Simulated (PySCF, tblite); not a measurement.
# C₇H₈BCl: geometry, infrared bands and NMR shifts

Aim: predict the infrared bands and NMR shifts of C₇H₈BCl (`ClCC1=CBC=CC=C1`).

Computed with tblite 0.8.0 and PySCF 2.14.0, with density-fitted response routines of our own, on a single molecule in the gas phase. Atoms are numbered from 0 throughout.

## (1) Starting geometry

17 atoms, charge 0, multiplicity 1; geometry from: force field or distance geometry start.

Bonds of the start (Å): Cl0–C1 1.78, C1–C2 1.49, C2–C3 1.36, C3–B4 1.55, B4–C5 1.55, C5–C6 1.33, C6–C7 1.48, C7–C8 1.34, C8–C2 1.49, C1–H9 1.11, C1–H10 1.12, C3–H11 1.07, B4–H12 1.19, C5–H13 1.07, C6–H14 1.09, C7–H15 1.09, C8–H16 1.08.

## (2) Relaxing the molecule with GFN2-xTB

Job settings and geometry (Å):

```
{"job": {"kind": "relax", "xc": "GFN2-xTB", "basis": "xTB"}, "charge": 0, "multiplicity": 1}
Cl     3.297700     0.186000    -1.428000
C      2.475500     0.163500     0.150400
C      0.994600     0.109000    -0.020400
C      0.339900     1.282100    -0.216100
B     -1.188800     1.456300    -0.430500
C     -2.234500     0.499400     0.201600
C     -2.046500    -0.794700     0.434800
C     -0.884000    -1.612500     0.033300
C      0.383600    -1.238900    -0.175000
H      2.780100     1.056000     0.744800
H      2.826800    -0.733600     0.722900
H      0.905700     2.194000    -0.208800
H     -1.563600     2.552300    -0.681600
H     -3.184600     0.934400     0.452500
H     -2.888500    -1.332300     0.860300
H     -1.094500    -2.677600    -0.041300
H      1.074000    -2.031300    -0.408600
```

Command:

```console
OMP_NUM_THREADS=1 python probes_run.py task.json out
```

The driver reads the jobs from task.json and runs them one after another.

Output:

```text
step      E/eV     max force
  0    -674.06786    1.986
  1    -674.24453    0.860
  2    -674.28720    0.599
  3    -674.32544    0.380
  4    -674.34732    0.294
  5    -674.35382    0.177
  6    -674.36127    0.242
  7    -674.36798    0.210
  8    -674.37291    0.166
  9    -674.37569    0.139
 10    -674.37753    0.115
 11    -674.37927    0.130
 12    -674.38126    0.164
 13    -674.38332    0.141
 14    -674.38514    0.136
 15    -674.38669    0.102
 16    -674.38823    0.112
 17    -674.38997    0.128
 18    -674.39185    0.139
 19    -674.39375    0.116
 20    -674.39549    0.103
 21    -674.39703    0.106
 22    -674.39851    0.102
 23    -674.40007    0.129
 24    -674.40179    0.113
 25    -674.40388    0.157
 26    -674.40646    0.161
 27    -674.40954    0.191
 28    -674.41303    0.188
 29    -674.41679    0.163
 30    -674.42038    0.200
 31    -674.42350    0.162
 32    -674.42651    0.159
 33    -674.42939    0.115
 34    -674.43182    0.122
 35    -674.43369    0.127
 36    -674.43512    0.089
 37    -674.43635    0.083
 38    -674.43751    0.079
 39    -674.43877    0.116
 40    -674.44005    0.123
 41    -674.44141    0.116
 42    -674.44271    0.097
 43    -674.44405    0.090
 44    -674.44478    0.076
 45    -674.44640    0.072
 46    -674.44749    0.069
 47    -674.44824    0.063
 48    -674.44869    0.050
 49    -674.44911    0.053
 50    -674.44959    0.050
 51    -674.45009    0.048
 52    -674.45045    0.047
 53    -674.45083    0.042
 54    -674.45122    0.045
 55    -674.45158    0.044
 56    -674.45181    0.037
 57    -674.45196    0.027
 58    -674.45205    0.023
 59    -674.45211    0.023
 60    -674.45216    0.021
 61    -674.45221    0.020
 62    -674.45226    0.019
 63    -674.45232    0.020
 64    -674.45239    0.023
 65    -674.45248    0.025
 66    -674.45258    0.028
 67    -674.45273    0.031
 68    -674.45293    0.040
 69    -674.45318    0.048
 70    -674.45344    0.050
 71    -674.45367    0.041
 72    -674.45389    0.036
 73    -674.45412    0.044
 74    -674.45435    0.041
 75    -674.45455    0.047
 76    -674.45475    0.045
 77    -674.45500    0.043
 78    -674.45535    0.054
 79    -674.45575    0.061
 80    -674.45599    0.055
 81    -674.45611    0.039
 82    -674.45626    0.027
 83    -674.45637    0.022
 84    -674.45653    0.026
 85    -674.45667    0.029
 86    -674.45678    0.024
 87    -674.45684    0.017
 88    -674.45689    0.018
 89    -674.45695    0.021
 90    -674.45704    0.019
 91    -674.45715    0.022
 92    -674.45726    0.020
 93    -674.45733    0.020
 94    -674.45738    0.022
 95    -674.45743    0.020
 96    -674.45748    0.016
 97    -674.45753    0.017
 98    -674.45757    0.013
 99    -674.45760    0.010
100    -674.45763    0.012
101    -674.45766    0.014
102    -674.45771    0.019
103    -674.45776    0.018
104    -674.45781    0.017
105    -674.45784    0.016
106    -674.45787    0.010
```

The steps of the relaxation: (not every step is listed)

| step | energy from step 0 (eV) | largest force (eV/Å) |
| --- | --- | --- |
| 0 | 0.0000 | 1.9864 |
| 1 | -0.1767 | 0.8599 |
| 2 | -0.2193 | 0.5995 |
| 3 | -0.2576 | 0.3796 |
| 4 | -0.2795 | 0.2944 |
| 5 | -0.2860 | 0.1771 |
| 6 | -0.2934 | 0.2420 |
| 7 | -0.3001 | 0.2103 |
| 8 | -0.3051 | 0.1658 |
| 17 | -0.3221 | 0.1282 |
| 26 | -0.3386 | 0.1613 |
| 35 | -0.3658 | 0.1274 |
| 44 | -0.3769 | 0.0760 |
| 53 | -0.3830 | 0.0419 |
| 62 | -0.3844 | 0.0194 |
| 71 | -0.3858 | 0.0408 |
| 80 | -0.3881 | 0.0549 |
| 89 | -0.3891 | 0.0205 |
| 98 | -0.3897 | 0.0133 |
| 101 | -0.3898 | 0.0142 |
| 102 | -0.3899 | 0.0192 |
| 103 | -0.3899 | 0.0180 |
| 104 | -0.3899 | 0.0172 |
| 105 | -0.3900 | 0.0157 |
| 106 | -0.3900 | 0.0096 |

Close pairs (by a distance rule), those that changed most:

| bond | before (Å) | after (Å) | change (Å) |
| --- | --- | --- | --- |
| C2–C8 | 1.488 | 1.420 | -0.068 |
| C6–C7 | 1.477 | 1.414 | -0.063 |
| C5–C6 | 1.328 | 1.362 | +0.034 |
| C1–H10 | 1.121 | 1.091 | -0.030 |
| C3–B4 | 1.553 | 1.525 | -0.028 |
| B4–C5 | 1.552 | 1.525 | -0.027 |
| C1–H9 | 1.115 | 1.089 | -0.026 |
| C7–C8 | 1.338 | 1.363 | +0.025 |

The end geometry stands in the next job.

## (3) Infrared spectrum with GFN2-xTB

Job settings and geometry (Å):

```
{"job": {"kind": "ir", "xc": "GFN2-xTB", "basis": "xTB"}, "charge": 0, "multiplicity": 1}
Cl     3.061019    -0.497551    -1.590669
C      2.488610     0.165190    -0.019371
C      0.982962     0.143562     0.022027
C      0.305567     1.328358    -0.017269
B     -1.195005     1.600141     0.000824
C     -2.250857     0.502660     0.075605
C     -2.077893    -0.847492     0.124729
C     -0.869138    -1.581639     0.121216
C      0.427191    -1.162159     0.080426
H      2.888410     1.175514     0.055379
H      2.927281    -0.467042     0.753714
H      0.949662     2.201979    -0.071843
H     -1.553751     2.718763    -0.045579
H     -3.291139     0.816432     0.088390
H     -2.966160    -1.472618     0.169854
H     -1.001929    -2.657715     0.158686
H      1.168171    -1.954352     0.083971
```

Output:

```text
mode    cm-1     km/mol
  1      41.1      2.11
  2      58.2      0.64
  3     139.1      1.44
  4     184.3      0.02
  5     287.5      0.42
  6     330.2      0.51
  7     377.9      1.60
  8     416.7      0.13
  9     460.1      0.77
 10     558.1      3.83
 11     628.1      4.47
 12     701.0      6.69
 13     723.8      3.64
 14     779.4     44.25
 15     783.0     37.11
 16     830.9     11.50
 17     864.1      2.57
 18     886.9     22.14
 19     901.9      7.00
 20     925.9      4.35
 21     946.8      0.19
 22     976.9      0.21
 23    1006.0      3.04
 24    1078.0      8.11
 25    1114.3      1.01
 26    1150.6      0.79
 27    1218.4     12.87
 28    1252.0     13.47
 29    1282.2     18.75
 30    1311.3      1.61
 31    1350.4     10.96
 32    1399.9      8.23
 33    1439.5      3.58
 34    1462.7      8.17
 35    1480.4     44.32
 36    1582.7     15.31
 37    1609.8     11.84
 38    2597.2    218.34
 39    2967.7      4.13
 40    2992.2      1.70
 41    2997.9     18.73
 42    3010.8     64.23
 43    3018.1     78.90
 44    3031.5     37.84
 45    3046.0     34.77
```

Which atoms move in the most intense modes:

| cm⁻¹ | km/mol | atoms |
| --- | --- | --- |
| 779 | 44.2 | C5 18 %, C3 14 %, C7 11 %, H12 10 % |
| 783 | 37.1 | C5 16 %, C7 12 %, C3 12 %, H15 11 % |
| 1480 | 44.3 | C7 26 %, C6 20 %, C2 17 %, C3 13 % |
| 2597 | 218.3 | H12 92 % |
| 3011 | 64.2 | H11 89 % |
| 3018 | 78.9 | H13 70 %, H14 15 % |
| 3032 | 37.8 | H15 46 %, H16 41 % |
| 3046 | 34.8 | H16 51 %, H15 39 % |

## (4) NMR shieldings: PBE0/pcSseg-1

The job, as its differences from that of step 3:

```diff
@@ -1,2 +1,2 @@
-{"job": {"kind": "ir", "xc": "GFN2-xTB", "basis": "xTB"}, "charge": 0, "multiplicity": 1}
+{"job": {"kind": "nmr", "xc": "PBE0", "basis": "pcSseg-1"}, "charge": 0, "multiplicity": 1}
 Cl     3.061019    -0.497551    -1.590669
```

Method: GIAO PBE0/pcSseg-1 NMR shielding, non-relativistic, gas phase.

Output:

```text
coarse grid: 15272 points
cycle   1  E = -755.8982111359  dE =  1.277e+00  |g| = 4.157e-01  |ddm| = 4.010e+00
cycle   2  E = -755.8541462022  dE =  4.406e-02  |g| = 5.771e-01  |ddm| = 1.203e+00
cycle   3  E = -755.9478609101  dE = -9.371e-02  |g| = 1.283e-01  |ddm| = 7.857e-01
cycle   4  E = -755.9522561172  dE = -4.395e-03  |g| = 3.879e-02  |ddm| = 1.660e-01
cycle   5  E = -755.9526395096  dE = -3.834e-04  |g| = 1.171e-02  |ddm| = 5.436e-02
cycle   6  E = -755.9526725415  dE = -3.303e-05  |g| = 3.512e-03  |ddm| = 1.272e-02
cycle   7  E = -755.9526754287  dE = -2.887e-06  |g| = 1.306e-03  |ddm| = 4.368e-03
final grid: 144392 points
cycle   8  E = -756.0038120704  dE = -4.674e-05  |g| = 8.449e-03  |ddm| = 5.024e-02
cycle   9  E = -756.0038058969  dE =  6.173e-06  |g| = 9.502e-03  |ddm| = 1.904e-02
cycle  10  E = -756.0038302546  dE = -2.436e-05  |g| = 1.824e-03  |ddm| = 1.100e-02
cycle  11  E = -756.0038311452  dE = -8.906e-07  |g| = 5.328e-04  |ddm| = 2.382e-03
cycle  12  E = -756.0038312235  dE = -7.828e-08  |g| = 1.034e-04  |ddm| = 6.162e-04
cycle  13  E = -756.0038312258  dE = -2.304e-09  |g| = 4.199e-05  |ddm| = 1.410e-04
cycle  14  E = -756.0038312262  dE = -4.400e-10  |g| = 1.228e-05  |ddm| = 5.282e-05
converged SCF energy = -756.0038312262

GIAO shielding tensors (ppm)
atom      isotropic    diamagn.    paramagn.     s11        s22        s33       span
  0 Cl     781.868    1145.784    -363.917    556.404    725.287   1063.913    507.509
  1 C      125.578     244.675    -119.096    105.690    129.580    141.465     35.776
  2 C       22.339     258.493    -236.153    -87.936     -0.178    155.132    243.068
  3 C       25.541     252.346    -226.806   -105.819     22.766    159.675    265.494
  4 B       55.214     192.801    -137.587      7.975     26.717    130.949    122.975
  5 C       22.852     257.018    -234.165   -121.461     12.894    177.123    298.584
  6 C       31.421     253.951    -222.531    -87.098     22.165    159.195    246.293
  7 C       43.014     255.341    -212.327    -71.143     39.099    161.086    232.229
  8 C       40.427     255.238    -214.811    -67.646     35.027    153.900    221.546
  9 H       27.184      29.090      -1.906     22.078     26.359     33.114     11.036
 10 H       26.789      28.380      -1.591     23.449     25.691     31.226      7.777
 11 H       23.079      31.731      -8.651     18.508     20.732     29.998     11.490
 12 H       25.183      30.111      -4.928     23.237     23.968     28.344      5.107
 13 H       22.944      29.131      -6.187     19.837     21.171     27.824      7.987
 14 H       23.365      28.780      -5.414     19.406     23.087     27.603      8.196
 15 H       23.886      30.037      -6.151     19.679     23.336     28.641      8.962
 16 H       23.791      31.756      -7.965     19.188     21.152     31.033     11.846
```

Run time: 90 s. Hardware: 1 thread of Intel Xeon at 2.50GHz, shared host; peak memory 0.92 GiB.

The references, computed at this level on geometries of the same kind, shield at (ppm): 1H TMS 31.72, 13C TMS 186.9, 11B BF3·OEt2 100.1, 35Cl HCl 950. Their shielding less the atom's gives the shift. The references are single molecules in the gas phase. Atoms listed in one row are averaged.

| atoms | environment | σ (ppm) | δ (ppm) | δ scaled to CDCl3 |
| --- | --- | --- | --- | --- |
| C2 | fully substituted alkene carbon | 22.3 | 164.6 | 158.7 |
| C5 | alkene CH | 22.9 | 164.1 | 158.2 |
| C3 | alkene CH | 25.5 | 161.4 | 155.6 |
| C6 | alkene CH | 31.4 | 155.5 | 149.9 |
| C8 | alkene CH | 40.4 | 146.5 | 141.1 |
| C7 | alkene CH | 43.0 | 143.9 | 138.5 |
| C1 | allylic sp3 CH2 bonded to Cl | 125.6 | 61.3 | 58.0 |
| H13 | hydrogen on an alkene CH | 22.94 | 8.77 | 8.38 |
| H11 | hydrogen on an alkene CH | 23.08 | 8.64 | 8.25 |
| H14 | hydrogen on an alkene CH | 23.37 | 8.35 | 7.98 |
| H16 | hydrogen on an alkene CH | 23.79 | 7.93 | 7.58 |
| H15 | hydrogen on an alkene CH | 23.89 | 7.83 | 7.49 |
| H12 | hydrogen on a boron bonded to 2 C, in a 7-membered ring | 25.18 | 6.53 | – |
| H9, H10 | hydrogen on an allylic sp3 CH2 bonded to Cl | 26.99 | 4.73 | 4.57 |
| Cl0 | chlorine bonded to C | 782 | 168 | – |
| B4 | boron bonded to 2 C, H, in a 7-membered ring | 55.2 | 44.9 | – |

The scaled column applies a straight-line fit of computed shieldings to shifts measured in CDCl3, with any fitted terms for Cl, Br or S neighbours (root-mean-square error 0.16 ppm for H, 1.9 ppm for C).

Charges from the same density, by scheme (e):

| atoms | Mulliken | IAO | Hirshfeld | ESP fit |
| --- | --- | --- | --- | --- |
| Cl0 | -0.14 | -0.11 | -0.07 | -0.10 |
| C1 | -0.12 | -0.24 | -0.03 | -0.54 |
| C2 | -0.29 | 0.05 | 0.02 | 0.37 |
| C3 | -0.21 | -0.23 | -0.10 | -0.35 |
| B4 | 0.41 | 0.01 | 0.08 | 0.28 |
| C5 | -0.29 | -0.23 | -0.09 | -0.27 |
| C6 | -0.08 | -0.10 | -0.02 | -0.05 |
| C7 | -0.10 | -0.13 | -0.02 | -0.08 |
| C8 | 0.02 | -0.13 | -0.03 | -0.27 |

Mayer bond orders: Cl0–C1 0.99, C1–C2 1.06, C2–C3 1.63, C3–B4 1.10, B4–C5 1.09, C5–C6 1.64, C6–C7 1.30, C7–C8 1.65, C8–C2 1.19.

Ring of atoms C2, C3, B4, C5, C6, C7, C8: NICS(0) -3.2, NICS(1) -7.0, NICS(1)zz -18.0 ppm (means of both faces).

## (5) What came out

```
                                                              quantity                                               value
                             strongest single infrared mode (GFN2-xTB)                               2597 cm⁻¹, 218 km/mol
                                          zero-point energy (GFN2-xTB)                                       80.3 kcal/mol
                                13C shifts against TMS (PBE0/pcSseg-1)  164.6, 164.1, 161.4, 155.5, 146.5, 143.9, 61.3 ppm
1H shifts against TMS (PBE0/pcSseg-1, means over atoms taken as alike)        8.77, 8.64, 8.35, 7.93, 7.83, 6.53, 4.73 ppm
                               35Cl shifts against HCl (PBE0/pcSseg-1)                                             168 ppm
                           11B shifts against BF3·OEt2 (PBE0/pcSseg-1)                                            44.9 ppm
```

Over 106 steps the energy fell by 0.390 eV; of the close pairs, C2–C8 changed most, 1.488 to 1.420 Å. All 45 modes are real, so the xTB geometry is a minimum. The strongest single mode, at 2597 cm⁻¹, moves mainly H12. GFN2-xTB is a fitted tight-binding method: band positions and strengths are rough. Its intensities can rank the bands wrongly. At PBE0/pcSseg-1: Shielding is most anisotropic at Cl0 (span 508 ppm, paramagnetic term -364 ppm). NICS(1)zz of -18 ppm above the planar ring from C2 marks a diatropic (aromatic) ring current.
